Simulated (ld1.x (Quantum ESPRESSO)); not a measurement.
# Pseudopotential generation for Er: ultrasoft, PBEsol

Aim: build the potential from the settings below, then test how well it stands in for the atom: other configurations, scattering, ghost states and the plane-wave cutoff that it needs.

The numbers are computed with ld1.x (Quantum ESPRESSO) 7.5 (PBEsol, scalar-relativistic, spin-unpolarised reference atom).

15 further runs of the same task are left out: 8 that didn't finish, 7 set aside as unsound or not needed.

## Step 1: The atom and the settings

The settings as typed:

| Item | Value |
| --- | --- |
| element | erbium (Er, Z = 68) |
| type | ultrasoft |
| frozen core | [Kr] 4d10 |
| valence charge | 22 |
| reference configuration | 4f12 5s2 5p6 5d0 6s2 6p0 |
| partial waves | 5s (bound): rcut 1.90, rcutus 2.60 bohr; 6s (bound): rcut 1.90, rcutus 2.60 bohr; 5p (bound): rcut 2.20, rcutus 2.75 bohr; 6p (bound, empty): rcut 2.20, rcutus 2.75 bohr; 5d (bound, empty): rcut 2.10, rcutus 2.70 bohr; 5d channel at 0.25 Ry: rcut 2.10, rcutus 2.70 bohr; 4f (bound): rcut 1.15, rcutus 1.55 bohr; 4f channel at 2.6 Ry: rcut 1.15, rcutus 1.55 bohr |
| local potential | all-electron potential smoothed inside 1.55 bohr (lloc = -1) |
| core correction | not asked for |
| augmentation charge | PSQ, radius 1.25 bohr |

## Step 2: The generation run

File Er.in:

```
 &input
   title='Er', zed=68., rel=1, dft='PBESOL', iswitch=3,
   config='[Xe] 4f12 5d0 6s2 6p0',
   nld=4, rlderiv=3.00, eminld=-6.0, emaxld=5.0, deld=0.02
 /
 &inputp
   pseudotype=3, tm=.true., lloc=-1, rcloc=1.55,
   nlcc=.false.,
   which_augfun='PSQ', rmatch_augfun=1.25,
   file_pseudopw='Er.UPF', file_wfcaegen='ae.wfc', file_wfcncgen='nc.wfc', file_beta='beta', file_chi='chi', file_wfcusgen='us.wfc'
 /
8
5S  1  0   2.00   0.00  1.90  2.60  0.0
6S  2  0   2.00   0.00  1.90  2.60  0.0
5P  2  1   6.00   0.00  2.20  2.75  0.0
6P  3  1   0.00   0.00  2.20  2.75  0.0
5D  3  2   0.00   0.00  2.10  2.70  0.0
5D  3  2   0.00   0.25  2.10  2.70  0.0
4F  4  3  12.00   0.00  1.15  1.55  0.0
4F  4  3   0.00   2.60  1.15  1.55  0.0
 &test
   configts(1)='4f12 5s2 5p6 5d0 6s2 6p0'
 /
```

Command:

```sh
$ ld1.x < Er.in > Er.out
```

The output, Er.out (without the banner and most projector matrices):

```text
     Program LD1 v.7.5
     --------------------------- All-electron run ----------------------------

     Er
     scalar relativistic calculation

     atomic number is 68.00
     dft =PBESOL   lsd =0 sic =0 latt =0  beta=0.20 tr2=1.0E-14
     Exchange-correlation= PBESOL
                           (   1   4  10   8   0   0   0)
     mesh =1267 r(mesh) = 100.03222 a.u. xmin = -7.00 dx = 0.01250
     1 Ry =  13.60569312 eV, c = 137.03599908

     n l     nl                  e(Ry)          e(Ha)          e(eV)
     1 0     1S 1( 2.00)     -4215.4668     -2107.7334    -57354.3471
     2 0     2S 1( 2.00)      -708.2015      -354.1007     -9635.5719
     2 1     2P 1( 6.00)      -626.4131      -313.2065     -8522.7840
     3 0     3S 1( 2.00)      -158.6633       -79.3317     -2158.7247
     3 1     3P 1( 6.00)      -133.7893       -66.8947     -1820.2966
     4 0     4S 1( 2.00)       -31.2759       -15.6379      -425.5296
     4 1     4P 1( 6.00)       -23.0954       -11.5477      -314.2293
     3 2     3D 1(10.00)      -102.6543       -51.3272     -1396.6829
     5 0     5S 1( 2.00)        -3.8149        -1.9074       -51.9044
     5 1     5P 1( 6.00)        -1.9415        -0.9708       -26.4156
     4 2     4D 1(10.00)       -12.1437        -6.0718      -165.2234
     4 3     4F 1(12.00)        -0.2338        -0.1169        -3.1809
     5 2     5D 1( 0.00)        -0.0683        -0.0342        -0.9299
     6 0     6S 1( 2.00)        -0.2829        -0.1414        -3.8485
     6 1     6P 1( 0.00)        -0.0818        -0.0409        -1.1130

     final scf error:  7.0E-15 reached in  32 iterations

     Etot =  -26164.364000 Ry,  -13082.182000 Ha, -355984.307337 eV

     Ekin =   28368.244532 Ry,   14184.122266 Ha,  385969.629546 eV
     Encl =  -64225.607752 Ry,  -32112.803876 Ha, -873833.909714 eV
     Eh   =   10239.858963 Ry,    5119.929481 Ha,  139320.378668 eV
     Exc  =    -546.859743 Ry,    -273.429871 Ha,   -7440.405838 eV

     normalization and overlap integrals

     s(1S/1S) =  1.000000  <r> =   0.0204  <r2> =    0.0006  r(max) =   0.0128
     s(2S/2S) =  1.000000  <r> =   0.0865  <r2> =    0.0088  r(max) =   0.0728
     s(2P/2P) =  1.000000  <r> =   0.0767  <r2> =    0.0072  r(max) =   0.0596
     s(3S/3S) =  1.000000  <r> =   0.2254  <r2> =    0.0581  r(max) =   0.2081
     s(3P/3P) =  1.000000  <r> =   0.2246  <r2> =    0.0585  r(max) =   0.2030
     s(4S/4S) =  1.000000  <r> =   0.5082  <r2> =    0.2917  r(max) =   0.4750
     s(4P/4P) =  1.000000  <r> =   0.5392  <r2> =    0.3309  r(max) =   0.4931
     s(3D/3D) =  1.000000  <r> =   0.2038  <r2> =    0.0488  r(max) =   0.1662
     s(5S/5S) =  1.000000  <r> =   1.2529  <r2> =    1.7701  r(max) =   1.1113
     s(5P/5P) =  1.000000  <r> =   1.4969  <r2> =    2.5603  r(max) =   1.2751
     s(4D/4D) =  1.000000  <r> =   0.5839  <r2> =    0.3960  r(max) =   0.5120
     s(4F/4F) =  1.000000  <r> =   0.8326  <r2> =    0.9766  r(max) =   0.5120
     s(5D/5D) =  1.000000  <r> =   3.6254  <r2> =   17.2824  r(max) =   2.1022
     s(6S/6S) =  1.000000  <r> =   4.0003  <r2> =   18.2613  r(max) =   3.3804
     s(6P/6P) =  1.000000  <r> =   5.8299  <r2> =   39.4844  r(max) =   4.6786

     ------------------------ End of All-electron run ------------------------

     --------------------- Generating US pseudopotential ---------------------

      Generating local potential from pseudized AE potential:
      Matching radius rcloc =   1.5500

      Local pseudo, rcloc= 1.538 Estimated cut-off energy=    10.57 Ry
      Wfc-us  5S rcutus= 2.600  Estimated cut-off energy=     8.64 Ry
      Wfc-us  6S rcutus= 2.600  Estimated cut-off energy=    17.58 Ry
      Wfc-us  5P rcutus= 2.733  Estimated cut-off energy=    11.65 Ry
      Wfc-us  6P rcutus= 2.733  Estimated cut-off energy=    21.87 Ry
      Wfc-us  5D rcutus= 2.733  Estimated cut-off energy=    15.03 Ry
      Wfc-us  5D rcutus= 2.733  Estimated cut-off energy=    16.13 Ry
      Wfc-us  4F rcutus= 1.538  Estimated cut-off energy=    67.57 Ry
      Wfc-us  4F rcutus= 1.538  Estimated cut-off energy=    58.89 Ry

     Q pseudized with Bessel functions
     Expected ecutrho=     383.7721 due to l1=  2   l2=  3

     ------------------- End of pseudopotential generation -------------------

     [... the all-electron block is printed once more ...]


     Computing logarithmic derivative in   3.00195
     Computing logarithmic derivative in   3.00195
     Computing the partial wave expansion
     R is outside the sphere for l=    0 j= 0.00
     R is outside the sphere for l=    0 j= 0.00
     R is outside the sphere for l=    1 j= 0.00
     R is outside the sphere for l=    1 j= 0.00
     R is outside the sphere for l=    2 j= 0.00
     R is outside the sphere for l=    2 j= 0.00
     R is outside the sphere for l=    3 j= 0.00
     R is outside the sphere for l=    3 j= 0.00

     ---------------------- Testing the pseudopotential ----------------------

     Er
     scalar relativistic calculation

     atomic number is 68.00   valence charge is 22.00
     dft =PBESOL   lsd =0 sic =0 latt =0  beta=0.20 tr2=1.0E-14
     mesh =1267 r(mesh) = 100.03222 xmin = -7.00 dx = 0.01250

     n l     nl             e AE (Ry)        e PS (Ry)    De AE-PS (Ry)
     4 3     4F   1(12.00)       -0.23379       -0.23380        0.00000
     1 0     5S   1( 2.00)       -3.81490       -3.81489       -0.00001
     2 1     5P   1( 6.00)       -1.94151       -1.94150       -0.00001
     3 2     5D   1( 0.00)       -0.06835       -0.06834       -0.00001
     2 0     6S   1( 2.00)       -0.28286       -0.28285       -0.00001
     3 1     6P   1( 0.00)       -0.08180       -0.08180       -0.00000

     eps = 3.4E-15  iter = 17

     Etot =  -26164.364000 Ry,  -13082.182000 Ha, -355984.307337 eV
     Etotps =  -376.140026 Ry,    -188.070013 Ha,   -5117.645763 eV

     Ekin =      54.993355 Ry,      27.496678 Ha,     748.222713 eV
     Encl =    -894.948372 Ry,    -447.474186 Ha,  -12176.392909 eV
     Ehrt =     364.437647 Ry,     182.218824 Ha,    4958.426792 eV
     Ecxc =     -35.013415 Ry,     -17.506708 Ha,    -476.381784 eV
     Epseu=     134.390759 Ry,      67.195379 Ha,    1828.479424 eV

     ---------------------- End of pseudopotential test ----------------------
```

Run time: 1.8 s. Hardware: 1 thread of Neoverse-V1, shared host. This counts the later configuration tests of the new file too.

All-electron and pseudo partial waves u(r) = r·R(r), from the program's wave files:

```
r (bohr)    6s AE    6s PS
   0.138   0.0846   0.2349
   0.275  -0.0378   0.4473
   0.413  -0.1495   0.6217
   0.550  -0.0446   0.7418
   0.688   0.1092   0.8016
   0.825   0.2127   0.7989
   0.963   0.2485   0.7389
   1.100   0.2280   0.6328
   1.238   0.1697   0.4932
   1.375   0.0910   0.3372
   1.513   0.0028   0.1774
   1.650  -0.0852   0.0283
   1.788  -0.1691  -0.1039
   1.925  -0.2448  -0.2130
   2.062  -0.3116  -0.2994
   2.200  -0.3695  -0.3665
   2.338  -0.4181  -0.4179
   2.475  -0.4578  -0.4578
   2.613  -0.4898  -0.4898
   2.750  -0.5146  -0.5146
   2.888  -0.5333  -0.5333
   3.025  -0.5464  -0.5464
   3.162  -0.5545  -0.5545
   3.300  -0.5584  -0.5584
   3.438  -0.5584  -0.5584
   3.575  -0.5550  -0.5550
```

## Step 3: Transferability test

File Er.test.in:

```
 &input
   title='Er', zed=68., rel=1, dft='PBESOL', iswitch=2,
   config='[Xe] 4f12 5d0 6s2 6p0'
 /
 &test
   file_pseudo='Er.UPF', nconf=8,
   configts(1)='4f12 5s2 5p6 5d0 6s2 6p0',
   configts(2)='4f12 5s2 5p6 5d0 6s1 6p0',
   configts(3)='4f12 5s2 5p6 5d0 6s0 6p0',
   configts(4)='4f11 5s2 5p6 5d0 6s0 6p0',
   configts(5)='4f12 5s2 5p6 5d1 6s1 6p0',
   configts(6)='4f12 5s2 5p5 5d0 6s2 6p0',
   configts(7)='4f12 5s2 5p6 5d0 6s1.5 6p0',
   configts(8)='4f10 5s2 5p6 5d0 6s0 6p0'
 /
```

Command:

```sh
$ ld1.x < Er.test.in > Er.test.out
```

Er.test.out, the pseudopotential blocks:

```text
     ---------------------- Testing the pseudopotential ----------------------

     Er
     scalar relativistic calculation

     atomic number is 68.00   valence charge is 22.00
     dft =PBESOL   lsd =0 sic =0 latt =0  beta=0.20 tr2=1.0E-14
     mesh =1267 r(mesh) = 100.03222 xmin = -7.00 dx = 0.01250

     n l     nl             e AE (Ry)        e PS (Ry)    De AE-PS (Ry)
     4 3     4F   1(12.00)       -0.23379       -0.23380        0.00000
     1 0     5S   1( 2.00)       -3.81490       -3.81489       -0.00001
     2 1     5P   1( 6.00)       -1.94151       -1.94150       -0.00001
     3 2     5D   1( 0.00)       -0.06835       -0.06834       -0.00001
     2 0     6S   1( 2.00)       -0.28286       -0.28285       -0.00001
     3 1     6P   1( 0.00)       -0.08180       -0.08180       -0.00000

     eps = 6.2E-15  iter = 14

     Etot =  -26164.364000 Ry,  -13082.182000 Ha, -355984.307337 eV
     Etotps =  -376.140026 Ry,    -188.070013 Ha,   -5117.645768 eV

     Ekin =      54.993353 Ry,      27.496677 Ha,     748.222685 eV
     Encl =    -894.948370 Ry,    -447.474185 Ha,  -12176.392881 eV
     Ehrt =     364.437646 Ry,     182.218823 Ha,    4958.426774 eV
     Ecxc =     -35.013415 Ry,     -17.506708 Ha,    -476.381782 eV
     Epseu=     134.390760 Ry,      67.195380 Ha,    1828.479436 eV

     ---------------------- End of pseudopotential test ----------------------
```

7 tests gave no usable energy difference (4f12 5s2 5p6 5d0 6s1 6p0; 4f12 5s2 5p6 5d0 6s0 6p0; 4f11 5s2 5p6 5d0 6s0 6p0; 4f12 5s2 5p6 5d1 6s1 6p0; others); the test run stopped with "negative rho".

## Step 4: Scattering by logarithmic derivatives

Taken from the files of the generation run. The phase is arctan(r·u′/u) with u = r·R, unwrapped, with energies in Ry. A pole is an energy at which the radial function vanishes at the test radius. The pseudo phase is shifted by a multiple of π to meet the all-electron one at the reference energy. Levels narrower than the energy grid can be missing from the poles. Left out: s, p, where the overlap operator is not positive , so their phases aren't trusted. The last column is the largest difference on the grid between −1 and +1 Ry.

| channel | radius (bohr) | reference (Ry) | poles AE | poles PS | window around the reference with phases within 0.05 rad (Ry) | largest difference near zero (rad) |
| --- | --- | --- | --- | --- | --- | --- |
| d | 3.00 | -0.07 | 0.66 | 0.66, 4.71 | below 2.3 | 0.000 |
| f | 3.00 | -0.23 | -0.21, 3.41 | -0.21, 3.42 | the whole range | 0.001 |

Phases (rad) along the scan:

```
E (Ry)    f AE    f PS    d AE    d PS
 -6.00   1.442   1.442   1.434   1.434
 -5.48   1.437   1.437   1.427   1.427
 -4.96   1.431   1.431   1.420   1.420
 -4.44   1.424   1.424   1.411   1.411
 -3.92   1.416   1.416   1.401   1.400
 -3.40   1.407   1.407   1.387   1.387
 -2.88   1.396   1.396   1.370   1.370
 -2.36   1.382   1.382   1.348   1.347
 -1.84   1.364   1.364   1.314   1.314
 -1.32   1.339   1.339   1.258   1.258
 -0.80   1.301   1.301   1.134   1.134
 -0.28   0.979   0.979   0.559   0.559
  0.24  -1.919  -1.918  -1.284  -1.284
  0.76  -2.083  -2.082  -1.605  -1.605
  1.28  -2.556  -2.554  -1.740  -1.742
  1.80  -3.857  -3.856  -1.888  -1.896
  2.32  -4.428  -4.428  -2.217  -2.278
  2.84  -4.609  -4.609  -3.418  -3.711
  3.36  -4.704  -4.704  -4.276  -4.395
  3.88  -4.776  -4.775  -4.501  -4.579
  4.40  -4.851  -4.848  -4.598  -4.671
  4.92  -4.966  -4.955  -4.656  -4.739
```

## Step 5: Cutoff and ghost test in a Bessel basis

This step uses the generator's waves and projectors in a separate script. Basis: spherical Bessel functions vanishing at 20 bohr, q² up to the cutoff; potential fixed at the reference.

No cutoffs are read. The overlap operator is not positive in s, p (lowest eigenvalue -0.556), so the test is not defined there. The ghost test is not conclusive.

## Step 6: Results

| quantity | value |
| --- | --- |
| cutoffs | not determined |
| bound ghosts | not determined |
| configuration tests | no usable energy difference |
| largest phase difference near zero energy, channels read | 0.001 rad |
| lowest eigenvalue of the overlap (Bessel basis) | -0.556 (p) |
| density cutoff estimated by the generator | 384 Ry |

What this shows: The overlap operator is not positive definite in s, p, so a plane-wave run would break down once the basis is large enough. The test run broke off, so later configurations gave nothing; no test gave an energy difference. No cutoffs are read. Ghosts could not be judged. Near zero energy the phases of the channels with partial waves that could be evaluated agree within 0.001 rad. These are tests on the free atom; a crystal test is still owed.
